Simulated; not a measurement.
# Mg3AlC6N6: one candidate of a structure search, part 2 of 3

Aim: relax a trial structure of Mg3AlC6N6 and see where it ends.

DFT PBE, scalar-relativistic, plane waves, PAW. Earlier steps stand in the parts before.

## Step 4: A loose first relaxation

input.yaml

```yaml
crystal:
  lattice:
    - [0.0, 5.1125, 5.1125]
    - [5.1125, 0.0, 5.1125]
    - [5.1125, 5.1125, 0.0]
  atoms:
    - { symbol: Mg, position: [0.0, 0.0, 0.0] }
    - { symbol: Mg, position: [0.25, 0.25, 0.25] }
    - { symbol: Mg, position: [0.75, 0.75, 0.75] }
    - { symbol: Al, position: [0.5, 0.5, 0.5] }
    - { symbol: C, position: [0.80635697, 0.19364303, 0.19364303], spin: 1.0 }
    - { symbol: C, position: [0.19364303, 0.80635697, 0.19364303], spin: 1.0 }
    - { symbol: C, position: [0.19364303, 0.19364303, 0.80635697], spin: 1.0 }
    - { symbol: C, position: [0.19364303, 0.80635697, 0.80635697], spin: 1.0 }
    - { symbol: C, position: [0.80635697, 0.19364303, 0.80635697], spin: 1.0 }
    - { symbol: C, position: [0.80635697, 0.80635697, 0.19364303], spin: 1.0 }
    - { symbol: "N", position: [0.69193154, 0.30806846, 0.30806846], spin: 1.0 }
    - { symbol: "N", position: [0.30806846, 0.69193154, 0.30806846], spin: 1.0 }
    - { symbol: "N", position: [0.30806846, 0.30806846, 0.69193154], spin: 1.0 }
    - { symbol: "N", position: [0.30806846, 0.69193154, 0.69193154], spin: 1.0 }
    - { symbol: "N", position: [0.69193154, 0.30806846, 0.69193154], spin: 1.0 }
    - { symbol: "N", position: [0.69193154, 0.69193154, 0.30806846], spin: 1.0 }
basis:
  ecutwfc: 420
kpoints:
  mp_grid: { grid: [4, 4, 4] }
hamiltonian:
  xc: pbe
scf:
  occupations: { method: gaussian, width: 0.1 }
  lower_state_search: "off"
output:
  forces: true
  stress: true
  eigenvalues: true
  populations: true
magnetization:
  spin_polarized: true
relax:
  adjacent_minimum: "off"
  f_tol: 0.04
  max_steps: 70
  cell: { stress_tol: 0.4 }
```

Command:

```console
$ dft run input.yaml --threads 1 --pin off --max-ram 2560MiB --backend cpu --events-out ev --progress --plain --runs-dir out
```

Log:

```text
Warning: RAYON_NUM_THREADS=1 ignored (pool sized by the plan → 1); use --threads N
Engine: dft, x86_64-unknown-linux-gnu
Pseudopotentials: kind: paw
Pseudopotential: Mg, paw, valence charge 10, recommended cutoff 420 eV (normal), Mg.paw
Pseudopotential: Al, paw, valence charge 3, recommended cutoff 420 eV (normal), Al.paw
Pseudopotential: C, paw, valence charge 4, recommended cutoff 420 eV (normal), C.paw
Pseudopotential: N, paw, valence charge 5, recommended cutoff 420 eV (normal), N.paw
Functional definition: PBE
  parameter kappa = 0.804
  parameter beta = 0.06672455060314922
  exchange = pbe_x(kappa = kappa, mu = beta*pi^2/3)
  correlation = pbe_c(beta = beta)
Crystal: 16 atoms, lattice volume = 267.258 Å³
Basis set: ecut = 420 eV, 5161 PW (Γ), exchange–correlation on 100×100×100 points (8 copies of the dense FFT grid, shifted against one another)
Bands: 66, of which v1, the nominal top of the filled ones, is band 44 counted from 1 (43 counted from 0)
Symmetry: 48 space group operations
Space group: Fm-3m (ITA 225), of the structure as read, at distance tolerance 6.4e-5 Å
Magnetic group: BNS 225.116 (UNI 1618), of the structure as read, at distance tolerance 6.4e-5 Å
k-points: 8 of 64
Non-local potential: Mg, projectors of the file, l = 0: 3, l = 1: 2, l = 2: 1
Non-local potential: Al, projectors of the file, l = 0: 2, l = 1: 2, l = 2: 1
Non-local potential: C, projectors of the file, l = 0: 2, l = 1: 2, l = 2: 1
Non-local potential: N, projectors of the file, l = 0: 2, l = 1: 2, l = 2: 1
PAW form: soft (Blöchl's): semilocal exchange-correlation on the pseudo side does not see the compensation charge
PAW one-centre angular grid: Mg, 110 points (default); XC on 64 Gauss nodes
PAW one-centre angular grid: Al, 110 points (default); XC on 64 Gauss nodes
PAW one-centre angular grid: C, 110 points (default); XC on 64 Gauss nodes
PAW one-centre angular grid: N, 110 points (default); XC on 64 Gauss nodes
Starting moments: Σ|m| = 12 μB on 12 of 16 sites
Initial wavefunctions: pseudopotential atomic-orbital guess
Functional: x = pbe(κ = 0.804, μ = 0.2195149727645171), c = pbe(β = 0.06672455060314922)
SCF iter   1: F=—  HF=-10119.137267 eV  |F-HF|=—  |Δ(HF+E_count)|=         —  Δρ=8.38e-2 (↑5.17e-2 ↓8.38e-2)  dr2=3.90e1  dr2_m=5.35e0  M=1.476 μB ∫|m|=1.680 μB  β_m=0.30  ethr=3.10e-3  ⟨swp⟩=8.4  Hψ=4920  notcnv=0  defer=1
preconditioner: auto → Kerker (q_TF=auto, 2.263 Å⁻¹)  [metal: Δε(μ)=0.008 eV  Ē_g=10.413 eV  σ=0.100 eV  W_gap=0.04  n_scr=58 (ndim 8)  ℏωp=16.2 eV  f_vac=0.007  D(μ)=6.72/eV (n_scr^D=58)]
spin=Collinear: Kerker preconditioning applied to the charge; magnetization (m = ρ↑ − ρ↓) channel mixes plain (no charge-response kernel on spin).
SCF iter   2: F=—  HF=-10116.019053 eV  |F-HF|=—  |Δ(HF+E_count)|=    3.12e0  Δρ=5.93e-2 (↑3.77e-2 ↓5.93e-2)  dr2=1.76e1  dr2_m=3.01e0  M=0.991 μB ∫|m|=1.296 μB  β_m=0.30  ethr=3.10e-3  ⟨swp⟩=2.2  Hψ=1792  notcnv=0  defer=234
SCF iter   3: F=—  HF=-10112.120668 eV  |F-HF|=—  |Δ(HF+E_count)|=    3.90e0  Δρ=3.00e-2 (↑2.44e-2 ↓3.00e-2)  dr2=2.45e0  dr2_m=1.54e0  M=0.979 μB ∫|m|=1.267 μB  β_m=0.30  ethr=3.10e-3  ⟨swp⟩=3.2  Hψ=2191  notcnv=0  defer=235
SCF iter   4: F=—  HF=-10111.970374 eV  |F-HF|=—  |Δ(HF+E_count)|=   1.50e-1  Δρ=2.11e-2 (↑2.11e-2 ↓1.74e-2)  dr2=8.03e-1  dr2_m=7.84e-1  M=0.995 μB ∫|m|=1.218 μB  β_m=0.30  ethr=2.81e-3  ⟨swp⟩=2.9  Hψ=1809  notcnv=0  defer=248
SCF iter   5: F=—  HF=-10112.077167 eV  |F-HF|=—  |Δ(HF+E_count)|=   1.07e-1  Δρ=1.42e-2 (↑1.42e-2 ↓1.23e-2)  dr2=3.20e-1  dr2_m=4.06e-1  M=0.999 μB ∫|m|=1.167 μB  β_m=0.30  ethr=9.23e-4  ⟨swp⟩=2.2  Hψ=1321  notcnv=0  defer=248
SCF iter   6: F=—  HF=-10112.154985 eV  |F-HF|=—  |Δ(HF+E_count)|=   7.78e-2  Δρ=9.91e-3 (↑9.05e-3 ↓9.91e-3)  dr2=2.95e-2  dr2_m=2.10e-1  M=1.000 μB ∫|m|=1.124 μB  β_m=0.30  ethr=3.68e-4  ⟨swp⟩=2.0  Hψ=1306  notcnv=0  defer=248
SCF iter   7: F=—  HF=-10112.229971 eV  |F-HF|=—  |Δ(HF+E_count)|=   7.50e-2  Δρ=7.29e-3 (↑6.33e-3 ↓7.29e-3)  dr2=1.85e-2  dr2_m=1.09e-1  M=1.000 μB ∫|m|=1.096 μB  β_m=0.30  ethr=3.39e-5  ⟨swp⟩=1.7  Hψ=1230  notcnv=0  defer=248
Mixer restart at iter 7: flushing history
spin-set hold released at iteration 7 (site moments contracting): the magnetisation degrees of freedom join the quasi-Newton model from the next iteration; the mixer history was flushed
SCF iter   8: F=—  HF=-10112.268132 eV  |F-HF|=—  |Δ(HF+E_count)|=   3.82e-2  Δρ=5.26e-3 (↑4.63e-3 ↓5.26e-3)  dr2=1.25e-2  dr2_m=5.75e-2  M=1.000 μB ∫|m|=1.073 μB  β_m=0.65  ethr=2.13e-5  ⟨swp⟩=2.2  Hψ=1022  notcnv=0  defer=248
SCF iter   9: F=—  HF=-10112.313234 eV  |F-HF|=—  |Δ(HF+E_count)|=   4.51e-2  Δρ=3.99e-4 (↑3.07e-4 ↓3.99e-4)  dr2=2.13e-3  dr2_m=9.56e-5  M=1.000 μB ∫|m|=1.028 μB  β_m=0.82  ethr=1.44e-5  ⟨swp⟩=2.2  Hψ=1383  notcnv=0  defer=248
SCF iter  10: F=—  HF=-10112.314232 eV  |F-HF|=—  |Δ(HF+E_count)|=   9.97e-4  Δρ=2.81e-4 (↑2.81e-4 ↓1.85e-4)  dr2=1.47e-3  dr2_m=1.00e-5  M=1.000 μB ∫|m|=1.022 μB  β_m=0.87  ethr=2.45e-6  ⟨swp⟩=2.3  Hψ=1433  notcnv=0  defer=247
SCF iter  11: F=—  HF=-10112.314508 eV  |F-HF|=—  |Δ(HF+E_count)|=   2.76e-4  Δρ=8.96e-5 (↑8.96e-5 ↓8.81e-5)  dr2=1.65e-4  dr2_m=2.50e-6  M=1.000 μB ∫|m|=1.017 μB  β_m=0.93  ethr=1.69e-6  ⟨swp⟩=2.0  Hψ=1154  notcnv=0  defer=247
SCF iter  12: F=—  HF=-10112.314560 eV  |F-HF|=—  |Δ(HF+E_count)|=   5.20e-5  Δρ=3.80e-5 (↑1.88e-5 ↓3.80e-5)  dr2=7.12e-6  dr2_m=1.50e-6  M=1.000 μB ∫|m|=1.016 μB  β_m=0.97  ethr=1.90e-7  ⟨swp⟩=2.1  Hψ=1226  notcnv=0  defer=247
SCF iter  13: F=—  HF=-10112.314372 eV  |F-HF|=—  |Δ(HF+E_count)|=   1.87e-4  Δρ=9.93e-6 (↑9.93e-6 ↓7.95e-6)  dr2=1.02e-6  dr2_m=1.02e-7  M=1.000 μB ∫|m|=1.016 μB  β_m=0.98  ethr=8.18e-9  ⟨swp⟩=2.0  Hψ=1598  notcnv=0  defer=247
SCF iter  14: F=—  HF=-10112.314372 eV  |F-HF|=—  |Δ(HF+E_count)|=   9.16e-8  Δρ=3.81e-6 (↑3.81e-6 ↓3.00e-6)  dr2=2.79e-7  dr2_m=8.37e-9  M=1.000 μB ∫|m|=1.016 μB  β_m=0.99  ethr=1.18e-9  ⟨swp⟩=2.0  Hψ=1508  notcnv=0  defer=247
iter 15 did not close the SCF: its close was put off for a magnetic moment that had not settled (scf_convergence_deferred on its scf_iter line)
SCF iter  15: F=-10112.314372 eV  HF=-10112.314372 eV  |F-HF|=5.40e-9  |Δ(HF+E_count)|=   9.32e-9  Δρ=9.93e-7 (↑9.93e-7 ↓9.20e-7)  dr2=1.97e-8  dr2_m=8.37e-10  M=1.000 μB ∫|m|=1.017 μB  β_m=1.00  ethr=1.15e-10  ⟨swp⟩=12.1  Hψ=5862  notcnv=0
iter 16 did not close the SCF: its close was put off for a magnetic moment that had not settled (scf_convergence_deferred on its scf_iter line)
SCF iter  16: F=-10112.314372 eV  HF=-10112.314372 eV  |F-HF|=1.66e-9  |Δ(HF+E_count)|=   2.74e-9  Δρ=5.79e-7 (↑2.56e-7 ↓5.79e-7)  dr2=2.68e-9  dr2_m=2.18e-10  M=1.000 μB ∫|m|=1.017 μB  β_m=1.00  ethr=2.26e-11  ⟨swp⟩=1.0  Hψ=2585  notcnv=0
SCF iter  17: F=-10112.314372 eV  HF=-10112.314372 eV  |F-HF|=4.91e-11  |Δ(HF+E_count)|=  1.64e-10  Δρ=1.45e-7 (↑1.08e-7 ↓1.45e-7)  dr2=7.55e-11  dr2_m=2.14e-11  M=1.000 μB ∫|m|=1.017 μB  ethr=3.08e-12  ⟨swp⟩=1.0  Hψ=2629  notcnv=0
SCF 1 converged in 17 iterations: F = -10112.314372 eV  dr2 = 7.55e-11
relax step   1: F+E_penalty+E_count = -10112.31437232 eV  Δ(F+E_penalty+E_count) = +0.000e0 eV  max|allowed force component| = 2.791e0 eV/Å  Δτ_max = 0.0000 Å  P = +8.430 GPa  Ω = 267.258 Å³  (17 SCF iters, dr2 threshold 1.00e-7 eV, accepted)
[... from here on, the SCF cycles and remarks between the steps are left out ...]
relax step   2: F+E_penalty+E_count = -10113.99578739 eV  Δ(F+E_penalty+E_count) = -1.681e0 eV  max|allowed force component| = 1.332e0 eV/Å  Δτ_max = 0.0777 Å  P = +3.530 GPa  Ω = 288.629 Å³  energy of the carried Pulay correction = -4.137e-2 eV  (12 SCF iters, dr2 threshold 1.60e-6 eV, accepted)
relax step   3: F+E_penalty+E_count = -10114.47766487 eV  Δ(F+E_penalty+E_count) = -4.819e-1 eV  max|allowed force component| = 1.289e0 eV/Å  Δτ_max = 0.0858 Å  P = -0.096 GPa  Ω = 321.700 Å³  energy of the carried Pulay correction = -9.950e-2 eV  (11 SCF iters, dr2 threshold 1.60e-6 eV, accepted)
relax step   4: F+E_penalty+E_count = -10114.55169220 eV  Δ(F+E_penalty+E_count) = -7.403e-2 eV  max|allowed force component| = 1.372e-1 eV/Å  Δτ_max = 0.0162 Å  P = -0.317 GPa  Ω = 316.770 Å³  energy of the carried Pulay correction = -9.125e-2 eV  (8 SCF iters, dr2 threshold 1.60e-6 eV, accepted)
relax step   5: F+E_penalty+E_count = -10114.55557153 eV  Δ(F+E_penalty+E_count) = -3.879e-3 eV  max|allowed force component| = 6.183e-3 eV/Å  Δτ_max = 0.0039 Å  P = +0.011 GPa  Ω = 315.716 Å³  energy of the carried Pulay correction = -8.947e-2 eV  (7 SCF iters, dr2 threshold 1.18e-6 eV, accepted)
relax step   6: F+E_penalty+E_count = -10114.76074307 eV  Δ(F+E_penalty+E_count) = -2.052e-1 eV  max|allowed force component| = 1.980e-2 eV/Å  Δτ_max = 0.0000 Å  P = +0.847 GPa  Ω = 315.716 Å³  stress off target by 8.47e-1 GPa  SCF on the basis re-selected at this cell (its energy is not comparable with the rows above)  (7 SCF iters)
relax step   7: F+E_penalty+E_count = -10114.76887118 eV  Δ(F+E_penalty+E_count) = -8.128e-3 eV  max|allowed force component| = 1.577e-2 eV/Å  Δτ_max = 0.0059 Å  P = +0.221 GPa  Ω = 320.743 Å³  energy of the carried Pulay correction = -9.099e-3 eV  (8 SCF iters, dr2 threshold 1.60e-6 eV, accepted)
relax step   8: F+E_penalty+E_count = -10114.77831596 eV  Δ(F+E_penalty+E_count) = -9.445e-3 eV  max|allowed force component| = 1.525e-2 eV/Å  Δτ_max = 0.0000 Å  P = +0.231 GPa  Ω = 320.743 Å³  stress off target by 2.31e-1 GPa  SCF on the basis re-selected at this cell (its energy is not comparable with the rows above)  (5 SCF iters)
basis re-selected at this cell: Δ(F+E_penalty+E_count) = -9.445e-3 eV, ΔP = +0.010 GPa vs the last step (what re-selecting the basis moved, of the pressure what is left beyond the Pulay correction that the steps carried, after the strain that the cell walked since its last selection, with what the two solves' SCF thresholds leave and, on support functions, any second-order correction that the steps lacked; it is no measure of the basis error at this ecutwfc). This SCF's stress stands 2.31e-1 GPa from its target on what of the cell is left free (relax.cell.stress_tol is 4.00e-1 GPa) and its largest allowed force component is 1.53e-2 eV/Å (relax.f_tol is 4.00e-2 eV/Å): within both
SCF converged after 5 iterations
Magnetization: 1.0000 μB (44.0000 up, 43.0000 down)
Absolute magnetization: 1.0120 μB (∫|ρ↑−ρ↓|, with the PAW one-centre terms)
Spin contamination: 0.0012 ħ² per cell (⟨S²⟩ above its minimum at these occupations)
Per-site moments (μB) at R_I (Å): [(0.00028767282728099213, 0.9447597434705661), (0.34158198491409036, 1.594438234128294), (0.3415819849140906, 1.5944382341282943), (0.00013392296509553652, 0.8140112359378481), (9.995955399078673e-5, 0.48235651980969624), (9.995955399079026e-5, 0.48235651980969624), (9.995955399076446e-5, 0.482356519809696), (9.995955399081195e-5, 0.4823565198096964), (9.995955399077316e-5, 0.4823565198096964), (9.995955399081225e-5, 0.482356519809696), (0.005070714811674247, 0.48235651980969624), (0.0050707148116742795, 0.48235651980969624), (0.005070714811674241, 0.482356519809696), (0.005070714811674291, 0.4823565198096964), (0.005070714811674249, 0.4823565198096964), (0.005070714811674244, 0.482356519809696)]
Free energy (F): -10114.778316 eV
Harris-Foulkes:  -10114.778316 eV  (|F-HF|=9.08e-10)
Internal energy: -10114.740243 eV  (E = F + TS)
E sigma→0 (E₀):  -10114.759279 eV
Entropy (-TS):   -0.038073 eV (-2.380 meV/atom)
Fermi energy:    1.879511 eV
--- Per-component energies (eV) ---
  E_band       = -1535.506440
  E_kinetic    = 1531.015076
  E_local      = -8910.203842  (includes V_loc(G=0)·N_el)
  E_nonlocal   = 754.408773
  E_hartree    = 3131.829062
  E_xc         = -753.005151
  E_vxc        = -924.667447  (∫ρ·V_xc dr)
  E_paw        = -2707.283361  (= ΣΔE_a)
  E_vpaw       = -249.718478  (= ΣTr[D̂ρ^β])
  E_aug_tail   = 0.000613  (compensation charges beyond the density's cutoff)
  E_ewald      = -3161.501414
  E_smearing   = -0.038073  (= −TS)
  E_closure    = -0.000000  (closes the sum)
  Σ components = -10114.778316   (vs F -10114.778316, Δ=0.00e0)
--- Forces (eV/Å), atoms counted from 1 ---
  atom   1  Mg     0.00000000    -0.00000000     0.00000000
  atom   2  Mg    -0.00000000     0.00000000     0.00000000
  atom   3  Mg    -0.00000000    -0.00000000    -0.00000000
  atom   4  Al     0.00000000    -0.00000000     0.00000000
  atom   5  C      0.01323242     0.00000000    -0.00000000
  atom   6  C     -0.00000000     0.01323242    -0.00000000
  atom   7  C      0.00000000    -0.00000000     0.01323242
  atom   8  C     -0.01323242    -0.00000000     0.00000000
  atom   9  C      0.00000000    -0.01323242     0.00000000
  atom  10  C     -0.00000000    -0.00000000    -0.01323242
  atom  11  N      0.01525401    -0.00000000     0.00000000
  atom  12  N      0.00000000     0.01525401     0.00000000
  atom  13  N      0.00000000     0.00000000     0.01525401
  atom  14  N     -0.01525401     0.00000000    -0.00000000
  atom  15  N     -0.00000000    -0.01525401    -0.00000000
  atom  16  N     -0.00000000     0.00000000    -0.01525401
  max |Σ_I F_I| component: 2.26e-17 eV/Å
--- Stress (GPa, compression-positive) ---
        0.230686       0.000000      -0.000000
        0.000000       0.230686      -0.000000
       -0.000000      -0.000000       0.230686
  P = ⅓ Tr σ = 0.2307 GPa (2.307 kbar)
--- Band table (eV; the first three rows and the last of 16) ---
  k-point 0 ↑: bands = ["-74.7211", "-74.7211", "-72.5788", "-41.4874", "-41.4874", "-41.4874", "-41.4874", "-41.4874", "-41.4874", "-39.3331", "-39.3331", "-39.3331", "-16.7827", "-16.4717", "-16.4717", "-16.4717", "-16.3491", "-16.3491", "-8.6273", "-6.3563", "-6.3563", "-6.3563", "-4.8923", "-4.8923", "-4.4908", "-3.4403", "-3.4403", "-3.4403", "-2.5656", "-2.5656", "-2.5656", "-2.4098", "-2.4098", "-2.4098", "-2.3701", "-2.3701", "-2.3701", "-1.9166", "-1.9166", "-1.9166", "-1.1273", "-1.1273", "0.8565", "1.3182", "3.6353", "3.6353", "3.6353", "5.1354", "5.1354", "5.1354", "5.7875", "5.7875", "5.7875", "6.2368", "6.2368", "6.2368", "6.4153", "6.4153", "6.4153", "7.4698", "7.4698", "7.4698", "7.6129", "7.6129", "8.9114", "9.7026"]
[... 3 lines left out ...]
--- Relaxed structure (6 steps of the walk, 6 accepted, 2 SCFs on fresh bases) ---
  F+E_penalty+E_count = -10114.77831596 eV   max|allowed force component| = 1.525e-2 eV/Å   (the final SCF, on the basis selected at the relaxed cell)
  cell:  # Å, volume = 320.7435 Å³
    - [1.1034665193829807e-33, 5.433036361740875, 5.433036361740874]
    - [5.433036361740875, 8.248133343159443e-34, 5.433036361740874]
    - [5.433036361740875, 5.433036361740875, -2.0699948883638388e-35]
  atoms:
    - { symbol: Mg, position: [2.326130577887614e-19, 3.247304795341567e-20, -7.356139434345528e-20] }
    - { symbol: Mg, position: [0.24999999999999997, 0.24999999999999997, 0.24999999999999997] }
    - { symbol: Mg, position: [0.7499999999999999, 0.7499999999999999, 0.7500000000000001] }
    - { symbol: Al, position: [0.49999999999999994, 0.49999999999999994, 0.49999999999999994] }
    - { symbol: C, position: [0.7892222232335786, 0.21077777676642134, 0.21077777676642134] }
    - { symbol: C, position: [0.21077777676642134, 0.7892222232335786, 0.21077777676642134] }
    - { symbol: C, position: [0.21077777676642137, 0.21077777676642137, 0.7892222232335785] }
    - { symbol: C, position: [0.2107777767664213, 0.7892222232335786, 0.7892222232335786] }
    - { symbol: C, position: [0.7892222232335786, 0.2107777767664213, 0.7892222232335786] }
    - { symbol: C, position: [0.7892222232335786, 0.7892222232335786, 0.2107777767664213] }
    - { symbol: N, position: [0.6816075248333354, 0.31839247516666447, 0.3183924751666645] }
    - { symbol: N, position: [0.31839247516666447, 0.6816075248333354, 0.3183924751666645] }
    - { symbol: N, position: [0.31839247516666447, 0.31839247516666447, 0.6816075248333354] }
    - { symbol: N, position: [0.31839247516666436, 0.6816075248333355, 0.6816075248333355] }
    - { symbol: N, position: [0.6816075248333355, 0.31839247516666436, 0.6816075248333355] }
    - { symbol: N, position: [0.6816075248333355, 0.6816075248333355, 0.31839247516666436] }
--- Löwdin populations: 16 sites ---
  site symbol       q [e]    m [muB]
     0     Mg      8.5106     0.0001
     1     Mg      9.4613     0.4706
     2     Mg      9.4613     0.4706
     3     Al      2.1471     0.0012
     4      C      4.2225    -0.0015
     5      C      4.2225    -0.0015
     6      C      4.2225    -0.0015
     7      C      4.2225    -0.0015
     8      C      4.2225    -0.0015
     9      C      4.2225    -0.0015
    10      N      5.2397     0.0105
    11      N      5.2397     0.0105
    12      N      5.2397     0.0105
    13      N      5.2397     0.0105
    14      N      5.2397     0.0105
    15      N      5.2397     0.0105
  spilling = 0.007431 (of n_electrons = 87.000000)
```

Wall time 1.9 min (1 thread of Intel Xeon Platinum 8488C (Sapphire Rapids), shared host); peak memory 0.83 GiB.

Step by step:

```
step  E - E(step 1) (eV/cell)  largest force component (eV/Å)  pressure (GPa)  volume (Å³)
   1                   0.0000                          2.7913            8.43       267.26
   2                  -1.6814                          1.3319            3.53       288.63
   3                  -2.1633                          1.2885           -0.10       321.70
   4                  -2.2373                          0.1372           -0.32       316.77
   5                  -2.2412                          0.0062            0.01       315.72
   6                  -2.4464                          0.0198            0.85       315.72
   7                  -2.4545                          0.0158            0.22       320.74
   8                  -2.4639                          0.0153            0.23       320.74
```

Step 1 is the start. Steps 6, 8 each repeat the geometry before them on a plane-wave basis chosen anew, so the energy can jump there without any move.

|  | before | after | change |
| --- | --- | --- | --- |
| a (Å) | 7.230 | 7.683 | +6.3 % |
| b (Å) | 7.230 | 7.683 | +6.3 % |
| c (Å) | 7.230 | 7.683 | +6.3 % |
| volume (Å³/atom) | 16.70 | 20.05 | +20.0 % |
| shortest distance (Å) | 1.170 | 1.169 | -0.1 % |
| space group (0.01 Å) | Fm-3m | Fm-3m | same |

Forces and stress were held to the start's 48 operations: a distortion of lower symmetry was not tested.

Site by site:

| atom | moment in the atom's sphere (μB) | Löwdin electrons |
| --- | --- | --- |
| Mg1 | 0.00 | 8.51 |
| Mg2 | 0.34 | 9.46 |
| Mg3 | 0.34 | 9.46 |
| Al4 | 0.00 | 2.15 |
| C5 | 0.00 | 4.22 |
| C6 | 0.00 | 4.22 |
| C7 | 0.00 | 4.22 |
| C8 | 0.00 | 4.22 |
| C9 | 0.00 | 4.22 |
| C10 | 0.00 | 4.22 |
| N11 | 0.01 | 5.24 |
| N12 | 0.01 | 5.24 |
| N13 | 0.01 | 5.24 |
| N14 | 0.01 | 5.24 |
| N15 | 0.01 | 5.24 |
| N16 | 0.01 | 5.24 |

The Löwdin counts miss 0.65 of the 87 electrons, which the atomic orbitals do not span, so they are no charges.

(Continued in part 3 of 3.)
